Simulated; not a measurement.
# NaTl: a trial structure relaxed

Aim: relax NaTl from this start, zinc blende type (F-43m, No. 216), and see where it ends.

Program: an electronic-structure code. Level of theory: DFT r2SCAN, scalar-relativistic, plane waves, PAW. These are calculated values, not measurements.

**1. The system as given**

It takes space group F-43m (No. 216, cubic). The conventional cell has a = 6.297 Å, b = 6.297 Å, c = 6.297 Å, α = 90.00°, β = 90.00°, γ = 90.00°. Na (site symmetry -43m) has 4 Tl at 2.73 Å as nearest neighbours. Around Tl (site symmetry -43m) lie 4 Na at 2.73 Å.

Coordinates:

```
CELL_PARAMETERS angstrom
0.00000 3.14839 3.14839
3.14839 0.00000 3.14839
3.14839 3.14839 0.00000
ATOMIC_POSITIONS crystal
Na 0.00000 0.00000 0.00000
Tl 0.75000 0.75000 0.75000
```

**2. A first look at the start**

Input file input.yaml:

```yaml
crystal:
  lattice:
    - [0.0, 3.148389651, 3.148389651]
    - [3.148389651, 0.0, 3.148389651]
    - [3.148389651, 3.148389651, 0.0]
  atoms:
    - { symbol: Na, position: [0.0, 0.0, 0.0] }
    - { symbol: Tl, position: [0.75, 0.75, 0.75] }
basis:
  ecutwfc: 500
kpoints:
  mp_grid: { grid: [6, 6, 6] }
hamiltonian:
  xc: r2scan
scf:
  occupations: { method: gaussian, width: 0.1 }
  lower_state_search: "off"
output:
  forces: true
  stress: true
  eigenvalues: true
```

Started as:

```
dft run input.yaml --threads 1 --pin off --max-ram 2560MiB --backend cpu --events-out ev --progress --plain --runs-dir out
```

Log (excerpt; [...] marks lines left out):

```text
[...]
SCF converged after 6 iterations
Free energy (F): -12946.079532 eV
[...]
E sigma→0 (E₀):  -12946.074732 eV
Entropy (-TS):   -0.009601 eV (-4.801 meV/atom)
Fermi energy:    5.757046 eV
[...]
--- Forces (eV/Å), atoms counted from 1 ---
  atom   1  Na    -0.00000000     0.00000000    -0.00000000
  atom   2  Tl    -0.00000000     0.00000000    -0.00000000
[...]
--- Stress (GPa, compression-positive) ---
        5.763732       0.000000       0.000000
       -0.000000       5.763732      -0.000000
        0.000000      -0.000000       5.763732
  P = ⅓ Tr σ = 5.7637 GPa (57.637 kbar)
--- Band table (eV; the first three rows and the last of 16) ---
  k-point 0: bands = ["-49.7630", "-20.2094", "-20.2094", "-20.2094", "-7.0182", "-7.0182", "-7.0182", "-6.9612", "-6.9612", "-2.6362", "9.0411", "9.0411", "9.0411", "10.9750", "14.0043"]
[...]
```

Run time: 2.6 s. Hardware: 1 thread of Intel Xeon 6975P-C (Granite Rapids), shared host; peak memory 0.55 GiB.

Read-out: pressure 5.8 GPa, largest force 0.00 eV/Å, gap on this mesh none (metal). Stress or forces are large, so a loose relaxation on a coarse mesh comes first.

**3. Rough relaxation on the coarse mesh**

input.yaml, as its differences from that of step 2:

```diff
@@ -21 +21,6 @@
   eigenvalues: true
+relax:
+  adjacent_minimum: "off"
+  f_tol: 0.04
+  max_steps: 70
+  cell: { stress_tol: 0.4 }
```

Started as:

```
dft run input.yaml --threads 1 --pin off --max-ram 2560MiB --backend cpu --events-out ev --progress --plain --runs-dir out
```

Log:

```text
Warning: RAYON_NUM_THREADS=1 ignored (pool sized by the plan → 1); use --threads N
Engine: dft, x86_64-unknown-linux-gnu
Pseudopotentials: kind: paw
Pseudopotential: Na, paw, valence charge 9, recommended cutoff 500 eV (meta_gga), Na.paw
Pseudopotential: Tl, paw, valence charge 13, recommended cutoff 500 eV (meta_gga), Tl.paw
Functional definition: r2SCAN
  parameter k0 = 0.174
  parameter k1 = 0.065
  parameter a1 = 4.9479
  exchange = r2scan_x(k0 = k0, k1 = k1, a1 = a1)
  correlation = r2scan_c
Crystal: 2 atoms, lattice volume = 62.416 Å³
Basis set: ecut = 500 eV, 1591 PW (Γ), exchange–correlation on 144×144×144 points (64 copies of the dense FFT grid, shifted against one another)
Bands: 15, of which v1, the nominal top of the filled ones, is band 11 counted from 1 (10 counted from 0)
Symmetry: 24 space group operations
Space group: F-43m (ITA 216), of the structure as read, at distance tolerance 4.0e-5 Å
k-points: 16 of 216 (time reversal used)
Non-local potential: Na, projectors of the file, l = 0: 3, l = 1: 2, l = 2: 1
Non-local potential: Tl, projectors of the file, l = 0: 2, l = 1: 2, l = 2: 2, l = 3: 1
PAW form: soft (Blöchl's): semilocal exchange-correlation on the pseudo side does not see the compensation charge
PAW frozen core: Na, regenerated for the run's functional (the file was generated under x = pbe(κ = 0.804, μ = 0.2195149727645171), c = pbe(β = 0.06672455060314922))
PAW frozen core: Tl, regenerated for the run's functional (the file was generated under x = pbe(κ = 0.804, μ = 0.2195149727645171), c = pbe(β = 0.06672455060314922))
PAW one-centre angular grid: Na, 302 points (default); XC on 339 of its mesh's 2595 points in the sphere
PAW one-centre angular grid: Tl, 590 points (default); XC on 160 Gauss nodes
Initial density: superposition of atomic densities (neutral atoms: chi_scale 0, normalization atom), corrected by the library's trained network
Initial wavefunctions: pseudopotential atomic-orbital guess
Functional: x = r2scan, c = r2scan; τ floored in thin density (d = 2e-4 eV/Å³)
SCF iter   1: F=-12946.071278 eV  HF=-12946.076026 eV  |F-HF|=4.75e-3  |Δ(HF+E_count)|=         —  Δρ=6.12e-3  dr2=1.64e-2  dr2_τ=5.14e-3  ethr=1.77e-3  ⟨swp⟩=5.7  Hψ=1295  notcnv=0
preconditioner: auto → none  [insulator: Δε(μ)=0.432 eV  Ē_g=14.443 eV  σ=0.100 eV  W_gap=0.54  n_scr=14 (ndim 8)  ℏωp=17.6 eV  f_vac=0.001  D(μ)=1.96/eV (n_scr^D=14)  ε∞_Penn≈2.5]
SCF iter   2: F=-12946.079240 eV  HF=-12946.077838 eV  |F-HF|=1.40e-3  |Δ(HF+E_count)|=   1.81e-3  Δρ=1.58e-3  dr2=1.26e-3  dr2_τ=5.64e-4  ethr=7.47e-5  ⟨swp⟩=2.0  Hψ=653  notcnv=0  defer=3
SCF iter   3: F=-12946.079454 eV  HF=-12946.079140 eV  |F-HF|=3.14e-4  |Δ(HF+E_count)|=   1.30e-3  Δρ=6.42e-4  dr2=2.27e-4  dr2_τ=2.94e-5  ethr=5.73e-6  ⟨swp⟩=2.1  Hψ=352  notcnv=0  defer=3
SCF iter   4: F=-12946.079520 eV  HF=-12946.079514 eV  |F-HF|=6.59e-6  |Δ(HF+E_count)|=   3.74e-4  Δρ=1.16e-4  dr2=8.39e-6  dr2_τ=7.12e-7  ethr=1.03e-6  ⟨swp⟩=3.0  Hψ=479  notcnv=0  defer=3
SCF iter   5: F=-12946.079532 eV  HF=-12946.079531 eV  |F-HF|=1.34e-6  |Δ(HF+E_count)|=   1.68e-5  Δρ=2.72e-5  dr2=4.56e-7  dr2_τ=8.64e-9  ethr=3.81e-8  ⟨swp⟩=3.0  Hψ=420  notcnv=0  defer=3
SCF iter   6: F=-12946.079532 eV  HF=-12946.079532 eV  |F-HF|=9.73e-9  |Δ(HF+E_count)|=   1.88e-6  Δρ=4.63e-6  dr2=1.27e-8  dr2_τ=6.50e-10  ethr=4.55e-10  ⟨swp⟩=7.4  Hψ=1166  notcnv=0
SCF 1 converged in 6 iterations: F = -12946.079532 eV  dr2 = 1.27e-8
relax step   1: F+E_penalty+E_count = -12946.07953248 eV  Δ(F+E_penalty+E_count) = +0.000e0 eV  max|allowed force component| = 5.089e-17 eV/Å  Δτ_max = 0.0000 Å  P = +5.764 GPa  Ω = 62.416 Å³  (6 SCF iters, dr2 threshold 1.00e-7 eV, accepted)
Crystal: 2 atoms, lattice volume = 71.931 Å³
Basis set: ecut = 500 eV, 1837 PW (Γ), exchange–correlation on 144×144×144 points (64 copies of the dense FFT grid, shifted against one another)
Initial density: handed on by an earlier stage of this run
Initial wavefunctions: those handed on with the density
iter 1 solved again at ethr=4.51e-5 eV; its pass at ethr=3.10e-3 eV (dr2=9.92e-3 eV) is discarded
SCF iter   1: F=-12946.282618 eV  HF=-12945.782319 eV  |F-HF|=5.00e-1  |Δ(HF+E_count)|=         —  Δρ=3.85e-3  dr2=1.08e-2  dr2_τ=1.92e-1  ethr=4.51e-5  ⟨swp⟩=1.1  Hψ=1670  notcnv=0
preconditioner: auto → none  [insulator: Δε(μ)=0.396 eV  Ē_g=13.824 eV  σ=0.100 eV  W_gap=0.56  n_scr=14 (ndim 8)  ℏωp=16.4 eV  f_vac=0.003  D(μ)=1.95/eV (n_scr^D=14)  ε∞_Penn≈2.4]
SCF iter   2: F=-12946.302970 eV  HF=-12946.304263 eV  |F-HF|=1.29e-3  |Δ(HF+E_count)|=   5.22e-1  Δρ=2.41e-3  dr2=2.82e-3  dr2_τ=8.29e-4  ethr=4.51e-5  ⟨swp⟩=2.6  Hψ=560  notcnv=0
SCF iter   3: F=-12946.303679 eV  HF=-12946.303745 eV  |F-HF|=6.59e-5  |Δ(HF+E_count)|=   5.19e-4  Δρ=1.20e-3  dr2=7.07e-4  dr2_τ=6.76e-5  ethr=1.28e-5  ⟨swp⟩=2.3  Hψ=483  notcnv=0
SCF iter   4: F=-12946.303811 eV  HF=-12946.303812 eV  |F-HF|=7.96e-7  |Δ(HF+E_count)|=   6.69e-5  Δρ=2.84e-4  dr2=5.50e-5  dr2_τ=1.07e-6  ethr=3.22e-6  ⟨swp⟩=2.0  Hψ=460  notcnv=0
SCF iter   5: F=-12946.303821 eV  HF=-12946.303819 eV  |F-HF|=1.63e-6  |Δ(HF+E_count)|=   7.07e-6  Δρ=1.02e-4  dr2=7.75e-6  dr2_τ=2.13e-7  ethr=2.50e-7  ⟨swp⟩=2.3  Hψ=368  notcnv=0
SCF iter   6: F=-12946.303823 eV  HF=-12946.303823 eV  |F-HF|=4.17e-10  |Δ(HF+E_count)|=   3.75e-6  Δρ=4.45e-5  dr2=1.38e-6  dr2_τ=3.14e-8  ethr=3.52e-8  ⟨swp⟩=3.0  Hψ=348  notcnv=0
SCF iter   7: F=-12946.303823 eV  HF=-12946.303823 eV  |F-HF|=1.49e-8  |Δ(HF+E_count)|=   2.94e-7  Δρ=1.06e-5  dr2=8.04e-8  dr2_τ=2.25e-9  ethr=9.09e-10  ⟨swp⟩=3.6  Hψ=974  notcnv=0
SCF 2 converged in 7 iterations: F = -12946.303823 eV  dr2 = 8.04e-8
relax step   2: F+E_penalty+E_count = -12946.30382301 eV  Δ(F+E_penalty+E_count) = -2.243e-1 eV  max|allowed force component| = 6.997e-17 eV/Å  Δτ_max = 0.0000 Å  P = +2.209 GPa  Ω = 71.931 Å³  energy of the carried Pulay correction = -4.380e-4 eV  (7 SCF iters, dr2 threshold 2.00e-7 eV, accepted)
Crystal: 2 atoms, lattice volume = 79.433 Å³
Basis set: ecut = 500 eV, 1989 PW (Γ), exchange–correlation on 144×144×144 points (64 copies of the dense FFT grid, shifted against one another)
iter 1 solved again at ethr=1.77e-5 eV; its pass at ethr=3.10e-3 eV (dr2=3.89e-3 eV) is discarded
SCF iter   1: F=-12946.358321 eV  HF=-12946.085533 eV  |F-HF|=2.73e-1  |Δ(HF+E_count)|=         —  Δρ=2.28e-3  dr2=4.29e-3  dr2_τ=9.14e-2  ethr=1.77e-5  ⟨swp⟩=1.1  Hψ=1627  notcnv=0
preconditioner: auto → Kerker (q_TF=auto, 2.203 Å⁻¹)  [metal: Δε(μ)=0.060 eV  Ē_g=13.483 eV  σ=0.100 eV  W_gap=0.33  n_scr=14 (ndim 8)  ℏωp=15.6 eV  f_vac=0.010  D(μ)=1.77/eV (n_scr^D=14)]
SCF iter   2: F=-12946.367842 eV  HF=-12946.368231 eV  |F-HF|=3.88e-4  |Δ(HF+E_count)|=   2.83e-1  Δρ=1.17e-3  dr2=1.11e-3  dr2_τ=2.02e-4  ethr=1.77e-5  ⟨swp⟩=2.4  Hψ=552  notcnv=0
SCF iter   3: F=-12946.367991 eV  HF=-12946.368187 eV  |F-HF|=1.96e-4  |Δ(HF+E_count)|=   4.42e-5  Δρ=7.13e-4  dr2=5.52e-4  dr2_τ=2.28e-5  ethr=5.03e-6  ⟨swp⟩=1.0  Hψ=336  notcnv=0
SCF iter   4: F=-12946.368103 eV  HF=-12946.368099 eV  |F-HF|=4.16e-6  |Δ(HF+E_count)|=   8.79e-5  Δρ=1.60e-4  dr2=5.05e-5  dr2_τ=1.56e-6  ethr=2.51e-6  ⟨swp⟩=3.0  Hψ=452  notcnv=0
SCF iter   5: F=-12946.368124 eV  HF=-12946.368119 eV  |F-HF|=5.38e-6  |Δ(HF+E_count)|=   2.00e-5  Δρ=6.44e-5  dr2=3.88e-6  dr2_τ=1.96e-7  ethr=2.29e-7  ⟨swp⟩=2.9  Hψ=407  notcnv=0
SCF iter   6: F=-12946.368126 eV  HF=-12946.368124 eV  |F-HF|=1.10e-6  |Δ(HF+E_count)|=   5.64e-6  Δρ=2.22e-5  dr2=8.92e-7  dr2_τ=9.76e-9  ethr=1.76e-8  ⟨swp⟩=2.0  Hψ=412  notcnv=0
SCF iter   7: F=-12946.368126 eV  HF=-12946.368126 eV  |F-HF|=5.76e-8  |Δ(HF+E_count)|=   1.37e-6  Δρ=1.10e-5  dr2=1.72e-7  dr2_τ=1.02e-9  ethr=9.09e-10  ⟨swp⟩=3.7  Hψ=980  notcnv=0
SCF 3 converged in 7 iterations: F = -12946.368126 eV  dr2 = 1.72e-7
relax step   3: F+E_penalty+E_count = -12946.36812584 eV  Δ(F+E_penalty+E_count) = -6.430e-2 eV  max|allowed force component| = 7.647e-17 eV/Å  Δτ_max = 0.0000 Å  P = +0.681 GPa  Ω = 79.433 Å³  energy of the carried Pulay correction = -7.422e-4 eV  (7 SCF iters, dr2 threshold 2.00e-7 eV, accepted)
Crystal: 2 atoms, lattice volume = 83.422 Å³
Basis set: ecut = 500 eV, 2085 PW (Γ), exchange–correlation on 144×144×144 points (64 copies of the dense FFT grid, shifted against one another)
iter 1 solved again at ethr=3.08e-6 eV; its pass at ethr=3.10e-3 eV (dr2=6.78e-4 eV) is discarded
SCF iter   1: F=-12946.375771 eV  HF=-12946.302261 eV  |F-HF|=7.35e-2  |Δ(HF+E_count)|=         —  Δρ=9.27e-4  dr2=7.66e-4  dr2_τ=2.17e-2  ethr=3.08e-6  ⟨swp⟩=2.4  Hψ=1716  notcnv=0
preconditioner: auto → LDOS  [metal: Δε(μ)=0.083 eV  Ē_g=13.346 eV  σ=0.100 eV  W_gap=0.44  n_scr=14 (ndim 8)  ℏωp=15.2 eV  f_vac=0.011  D(μ)=1.63/eV (n_scr^D=14)  β→1.0]
SCF iter   2: F=-12946.377617 eV  HF=-12946.378008 eV  |F-HF|=3.91e-4  |Δ(HF+E_count)|=   7.57e-2  Δρ=1.09e-3  dr2=7.86e-4  dr2_τ=7.31e-5  ethr=3.08e-6  ⟨swp⟩=2.4  Hψ=552  notcnv=0
SCF iter   3: F=-12946.377846 eV  HF=-12946.377847 eV  |F-HF|=9.30e-7  |Δ(HF+E_count)|=   1.61e-4  Δρ=3.13e-4  dr2=9.12e-5  dr2_τ=2.67e-6  ethr=3.08e-6  ⟨swp⟩=2.0  Hψ=435  notcnv=0
SCF iter   4: F=-12946.377847 eV  HF=-12946.377842 eV  |F-HF|=4.60e-6  |Δ(HF+E_count)|=   4.43e-6  Δρ=9.26e-5  dr2=9.65e-6  dr2_τ=3.82e-7  ethr=4.15e-7  ⟨swp⟩=2.0  Hψ=391  notcnv=0
SCF iter   5: F=-12946.377848 eV  HF=-12946.377849 eV  |F-HF|=9.29e-7  |Δ(HF+E_count)|=   6.60e-6  Δρ=6.97e-5  dr2=4.22e-6  dr2_τ=4.38e-8  ethr=4.39e-8  ⟨swp⟩=2.0  Hψ=411  notcnv=0
SCF iter   6: F=-12946.377849 eV  HF=-12946.377849 eV  |F-HF|=1.91e-7  |Δ(HF+E_count)|=   1.67e-7  Δρ=1.35e-5  dr2=2.26e-7  dr2_τ=2.75e-9  ethr=1.92e-8  ⟨swp⟩=2.0  Hψ=412  notcnv=0
SCF iter   7: F=-12946.377849 eV  HF=-12946.377849 eV  |F-HF|=5.09e-9  |Δ(HF+E_count)|=   2.36e-7  Δρ=4.32e-6  dr2=1.48e-8  dr2_τ=2.55e-10  ethr=9.09e-10  ⟨swp⟩=5.4  Hψ=995  notcnv=0
SCF 4 converged in 7 iterations: F = -12946.377849 eV  dr2 = 1.48e-8
relax step   4: F+E_penalty+E_count = -12946.37784917 eV  Δ(F+E_penalty+E_count) = -9.723e-3 eV  max|allowed force component| = 7.524e-17 eV/Å  Δτ_max = 0.0000 Å  P = +0.136 GPa  Ω = 83.422 Å³  energy of the carried Pulay correction = -8.915e-4 eV  (7 SCF iters, dr2 threshold 2.00e-7 eV, accepted)
Initial wavefunctions: pseudopotential atomic-orbital guess (no wavefunctions were taken with the density)
iter 1 solved again at ethr=1.43e-7 eV; its pass at ethr=3.10e-3 eV (dr2=3.15e-5 eV) is discarded
SCF iter   1: F=-12946.380027 eV  HF=-12946.372816 eV  |F-HF|=7.21e-3  |Δ(HF+E_count)|=         —  Δρ=6.96e-4  dr2=2.44e-5  dr2_τ=4.57e-5  ethr=1.43e-7  ⟨swp⟩=3.1  Hψ=2013  notcnv=0
preconditioner: auto → LDOS  [metal: Δε(μ)=0.092 eV  Ē_g=13.362 eV  σ=0.100 eV  W_gap=0.48  n_scr=14 (ndim 8)  ℏωp=15.2 eV  f_vac=0.010  D(μ)=1.58/eV (n_scr^D=14)  β→1.0]
SCF iter   2: F=-12946.380127 eV  HF=-12946.380128 eV  |F-HF|=1.30e-6  |Δ(HF+E_count)|=   7.31e-3  Δρ=1.04e-4  dr2=6.83e-6  dr2_τ=3.13e-7  ethr=1.11e-7  ⟨swp⟩=2.2  Hψ=542  notcnv=0
preconditioner: auto → Kerker (q_TF=auto, 2.185 Å⁻¹)  [metal: Δε(μ)=0.088 eV  Ē_g=13.365 eV  σ=0.100 eV  W_gap=0.46  n_scr=14 (ndim 8)  ℏωp=15.2 eV  f_vac=0.008  D(μ)=1.60/eV (n_scr^D=14)  β→0.5]
SCF iter   3: F=-12946.380127 eV  HF=-12946.379939 eV  |F-HF|=1.88e-4  |Δ(HF+E_count)|=   1.89e-4  Δρ=7.86e-5  dr2=1.32e-6  dr2_τ=4.04e-6  ethr=3.11e-8  ⟨swp⟩=2.0  Hψ=479  notcnv=0
SCF iter   4: F=-12946.380131 eV  HF=-12946.380123 eV  |F-HF|=8.58e-6  |Δ(HF+E_count)|=   1.84e-4  Δρ=2.09e-5  dr2=5.19e-7  dr2_τ=1.77e-7  ethr=5.98e-9  ⟨swp⟩=2.0  Hψ=400  notcnv=0
SCF iter   5: F=-12946.380132 eV  HF=-12946.380131 eV  |F-HF|=1.81e-7  |Δ(HF+E_count)|=   8.69e-6  Δρ=9.14e-6  dr2=1.04e-7  dr2_τ=2.98e-9  ethr=2.36e-9  ⟨swp⟩=3.0  Hψ=400  notcnv=0
SCF iter   6: F=-12946.380132 eV  HF=-12946.380132 eV  |F-HF|=1.13e-8  |Δ(HF+E_count)|=   2.22e-7  Δρ=1.75e-6  dr2=6.00e-9  dr2_τ=5.16e-10  ethr=4.74e-10  ⟨swp⟩=2.0  Hψ=399  notcnv=0
SCF iter   7: F=-12946.380132 eV  HF=-12946.380132 eV  |F-HF|=1.07e-9  |Δ(HF+E_count)|=   1.54e-8  Δρ=7.59e-7  dr2=1.00e-9  dr2_τ=1.27e-11  ethr=5.82e-12  ⟨swp⟩=5.7  Hψ=953  notcnv=0
SCF 5 converged in 7 iterations: F = -12946.380132 eV  dr2 = 1.00e-9
relax step   5: F+E_penalty+E_count = -12946.38013167 eV  Δ(F+E_penalty+E_count) = -2.282e-3 eV  max|allowed force component| = 7.517e-17 eV/Å  Δτ_max = 0.0000 Å  P = +0.148 GPa  Ω = 83.422 Å³  stress off target by 1.48e-1 GPa  SCF on the basis re-selected at this cell (its energy is not comparable with the rows above)  (7 SCF iters)
basis re-selected at this cell: Δ(F+E_penalty+E_count) = -2.282e-3 eV, ΔP = +0.012 GPa vs the last step (what re-selecting the basis moved, of the pressure what is left beyond the Pulay correction that the steps carried, after the strain that the cell walked since its last selection, with what the two solves' SCF thresholds leave and, on support functions, any second-order correction that the steps lacked; it is no measure of the basis error at this ecutwfc). This SCF's stress stands 1.48e-1 GPa from its target on what of the cell is left free (relax.cell.stress_tol is 4.00e-1 GPa) and its largest allowed force component is 7.52e-17 eV/Å (relax.f_tol is 4.00e-2 eV/Å): within both
SCF converged after 7 iterations
Free energy (F): -12946.380132 eV
Harris-Foulkes:  -12946.380132 eV  (|F-HF|=1.07e-9)
Internal energy: -12946.372077 eV  (E = F + TS)
E sigma→0 (E₀):  -12946.376104 eV
Entropy (-TS):   -0.008054 eV (-4.027 meV/atom)
Fermi energy:    3.468525 eV
--- Per-component energies (eV) ---
  E_band       = -330.017522
  E_kinetic    = 453.355154
  E_local      = -2781.423024  (includes V_loc(G=0)·N_el)
  E_nonlocal   = 433.179681
  E_hartree    = 1044.545874
  E_xc         = -253.593526
  E_vxc        = -210.107383  (∫ρ·V_xc dr)
  E_paw        = -10458.859947  (= ΣΔE_a)
  E_vpaw       = -331.518266  (= ΣTr[D̂ρ^β])
  E_aug_tail   = 0.000016  (compensation charges beyond the density's cutoff)
  E_vtau       = 17.404417  (kinetic-family band-sum trace: ∫τ·v_τ [+ j·A + Jᵃ·Aᵃ] dr)
  E_ewald      = -1384.589799
  E_core_change = 1.013494  (= ΣΔE_core)
  E_smearing   = -0.008054  (= −TS)
  E_closure    = -0.000000  (closes the sum)
  Σ components = -12946.380132   (vs F -12946.380132, Δ=0.00e0)
--- Forces (eV/Å), atoms counted from 1 ---
  atom   1  Na    -0.00000000     0.00000000     0.00000000
  atom   2  Tl     0.00000000    -0.00000000     0.00000000
  max |Σ_I F_I| component: 1.46e-16 eV/Å
--- Stress (GPa, compression-positive) ---
        0.148131       0.000000       0.000000
        0.000000       0.148131       0.000000
        0.000000       0.000000       0.148131
  P = ⅓ Tr σ = 0.1481 GPa (1.481 kbar)
--- Band table (eV; the first three rows and the last of 16) ---
  k-point 0: bands = ["-51.9491", "-22.3736", "-22.3736", "-22.3736", "-9.0850", "-9.0850", "-9.0850", "-9.0465", "-9.0465", "-4.0705", "6.0005", "6.0005", "6.0005", "7.0466", "10.3180"]
  k-point 1: bands = ["-51.9491", "-22.3741", "-22.3737", "-22.3737", "-9.0851", "-9.0818", "-9.0818", "-9.0461", "-9.0461", "-3.9036", "4.2995", "5.8507", "5.8507", "8.1431", "10.4657"]
  k-point 2: bands = ["-51.9490", "-22.3750", "-22.3737", "-22.3737", "-9.0857", "-9.0770", "-9.0770", "-9.0436", "-9.0436", "-3.5068", "2.5822", "5.5989", "5.5989", "8.1573", "10.0048"]
  k-point 15: bands = ["-51.9490", "-22.3753", "-22.3743", "-22.3740", "-9.0914", "-9.0689", "-9.0582", "-9.0556", "-9.0371", "-2.9814", "2.6609", "3.6197", "3.8698", "7.8517", "9.5130"]
--- Relaxed structure (4 steps of the walk, 4 accepted, 1 SCFs on fresh bases) ---
  F+E_penalty+E_count = -12946.38013167 eV   max|allowed force component| = 7.517e-17 eV/Å   (the final SCF, on the basis selected at the relaxed cell)
  cell:  # Å, volume = 83.4221 Å³
    - [-3.221080474432792e-32, 3.4680368952204033, 3.4680368952204033]
    - [3.4680368952204033, -4.029371701809282e-33, 3.4680368952204033]
    - [3.4680368952204033, 3.4680368952204033, -2.8064817155092595e-33]
  atoms:
    - { symbol: Na, position: [2.4468762229294173e-34, -4.078127038215696e-34, -2.4468762229294173e-34] }
    - { symbol: Tl, position: [0.7499999999999999, 0.7499999999999999, 0.7499999999999999] }
```

Run time: 17 s. Hardware: 1 thread of Intel Xeon 6975P-C (Granite Rapids), shared host; peak memory 0.58 GiB.

Relaxation path:

| step | energy from step 1 (eV/cell) | largest force component (eV/Å) | pressure (GPa) | volume (Å³) |
| --- | --- | --- | --- | --- |
| 1 | 0.0000 | 0.0000 | 5.76 | 62.42 |
| 2 | -0.2243 | 0.0000 | 2.21 | 71.93 |
| 3 | -0.2886 | 0.0000 | 0.68 | 79.43 |
| 4 | -0.2983 | 0.0000 | 0.14 | 83.42 |
| 5 | -0.3006 | 0.0000 | 0.15 | 83.42 |

Step 1 is the start. Step 5 repeats the geometry before it on a plane-wave basis chosen anew for that cell, so its energy need not be comparable with the rows above.

Lengths and angles in the start's conventional setting:

|  | before | after | change |
| --- | --- | --- | --- |
| a (Å) | 6.297 | 6.936 | +10.2 % |
| b (Å) | 6.297 | 6.936 | +10.2 % |
| c (Å) | 6.297 | 6.936 | +10.2 % |
| volume (Å³/atom) | 31.21 | 41.71 | +33.7 % |
| shortest distance (Å) | 2.727 | 3.003 | +10.2 % |
| space group (0.01 Å) | F-43m | F-43m | same |

The run keeps the 24 symmetry operations of the start, so it could not have lowered the symmetry.

(Continued in part 2 of 2.)
